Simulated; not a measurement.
Debugging a ladder of basis sets of SeSi (charge +1) (unnamed code's Python interface).

The script reads `sesi.xyz`:
```text
2

Si    0.00000    0.00000    0.00000
Se    0.00000    0.00000    2.33000
```

`run_basis.py`
```python
'''Basis-set convergence for SeSi(+).'''

import dft as az

FUNCTIONAL = 'hf'
CHARGE = 1


def main() -> None:
    system = az.Crystal.molecule_from_extxyz('sesi.xyz')

    job = (
        system.calculation()
        .functional(FUNCTIONAL)
        .charge(CHARGE)
        .spin('collinear', total=2)  # two spin channels
    )

    energies = {}
    for basis in ['def2-SVP', 'def2-SVPD', 'def2-TZVP', 'def2-TZVPP']:
        summary = job.basis(gaussian=basis).run(threads=1).report
        size = summary['n_frozen'] + summary['n_occupied'][0] + summary['n_virtual'][0]
        energies[basis] = (summary['reference_energy_ev'] / 27.211386246, summary['free_energy_ev'] / 27.211386246)
        print(f'{basis:14s} {size:4d} orbitals  reference {energies[basis][0]:14.6f} Ha  total {energies[basis][1]:14.6f} Ha')

    last = energies['def2-TZVPP'][1]
    for basis, (_, total) in energies.items():
        print(f'{basis:14s} lies {27.211386 * (total - last):9.4f} eV above def2-TZVPP')


if __name__ == '__main__':
    main()
```

```console
$ python run_basis.py
Traceback (most recent call last):
  File "run_basis.py", line 32, in <module>
    main()
    ~~~~^^
  File "run_basis.py", line 21, in main
    summary = job.basis(gaussian=basis).run(threads=1).report
              ~~~~~~~~~~~~~~~~~~~~~~~~~~~~~^^^^^^^^^^^
  ...
dft.GaussianBasisError: a molecule whose nuclei and cores have a total charge of 48 cannot have a net charge of 1 together with 2 unpaired electrons
$ echo $?
1
```
(Library frames cut from the traceback.)

Find the fault and give the corrected script.

The fault: the count of unpaired electrons doesn't fit the count of electrons. The change:

Script `run_basis.py`:
```python
'''Basis-set convergence for SeSi(+).'''

import dft as az

FUNCTIONAL = 'hf'
CHARGE = 1


def main() -> None:
    system = az.Crystal.molecule_from_extxyz('sesi.xyz')

    job = (
        system.calculation()
        .functional(FUNCTIONAL)
        .charge(CHARGE)
        .spin('collinear', total=1)  # two spin channels
    )

    energies = {}
    for basis in ['def2-SVP', 'def2-SVPD', 'def2-TZVP', 'def2-TZVPP']:
        summary = job.basis(gaussian=basis).run(threads=1).report
        size = summary['n_frozen'] + summary['n_occupied'][0] + summary['n_virtual'][0]
        energies[basis] = (summary['reference_energy_ev'] / 27.211386246, summary['free_energy_ev'] / 27.211386246)
        print(f'{basis:14s} {size:4d} orbitals  reference {energies[basis][0]:14.6f} Ha  total {energies[basis][1]:14.6f} Ha')

    last = energies['def2-TZVPP'][1]
    for basis, (_, total) in energies.items():
        print(f'{basis:14s} lies {27.211386 * (total - last):9.4f} eV above def2-TZVPP')


if __name__ == '__main__':
    main()
```

The mended script runs so:

```console
$ python run_basis.py
def2-SVP         50 orbitals  reference   -2688.076132 Ha  total   -2688.076132 Ha
def2-SVPD        65 orbitals  reference   -2688.080806 Ha  total   -2688.080806 Ha
def2-TZVP        85 orbitals  reference   -2688.475730 Ha  total   -2688.475730 Ha
def2-TZVPP       90 orbitals  reference   -2688.475847 Ha  total   -2688.475847 Ha
def2-SVP       lies   10.8768 eV above def2-TZVPP
def2-SVPD      lies   10.7496 eV above def2-TZVPP
def2-TZVP      lies    0.0032 eV above def2-TZVPP
def2-TZVPP     lies    0.0000 eV above def2-TZVPP
```

Notes:
- The drop along the ladder measures the basis error, and is no property of the molecule.
- The geometry is a force-field or estimated start, not a minimum of this method, and the last set is no limit. Much of the fall in a total is atomic energy, which cancels in bond and reaction energies.
- The run takes the species as open-shell (spin multiplicity 2), which needn't be its ground state.
- The spin state was assumed, and another may lie lower.
- Timing: 52 s on 1 thread of Arm Neoverse V1, on a shared host, peak memory 0.27 GiB.
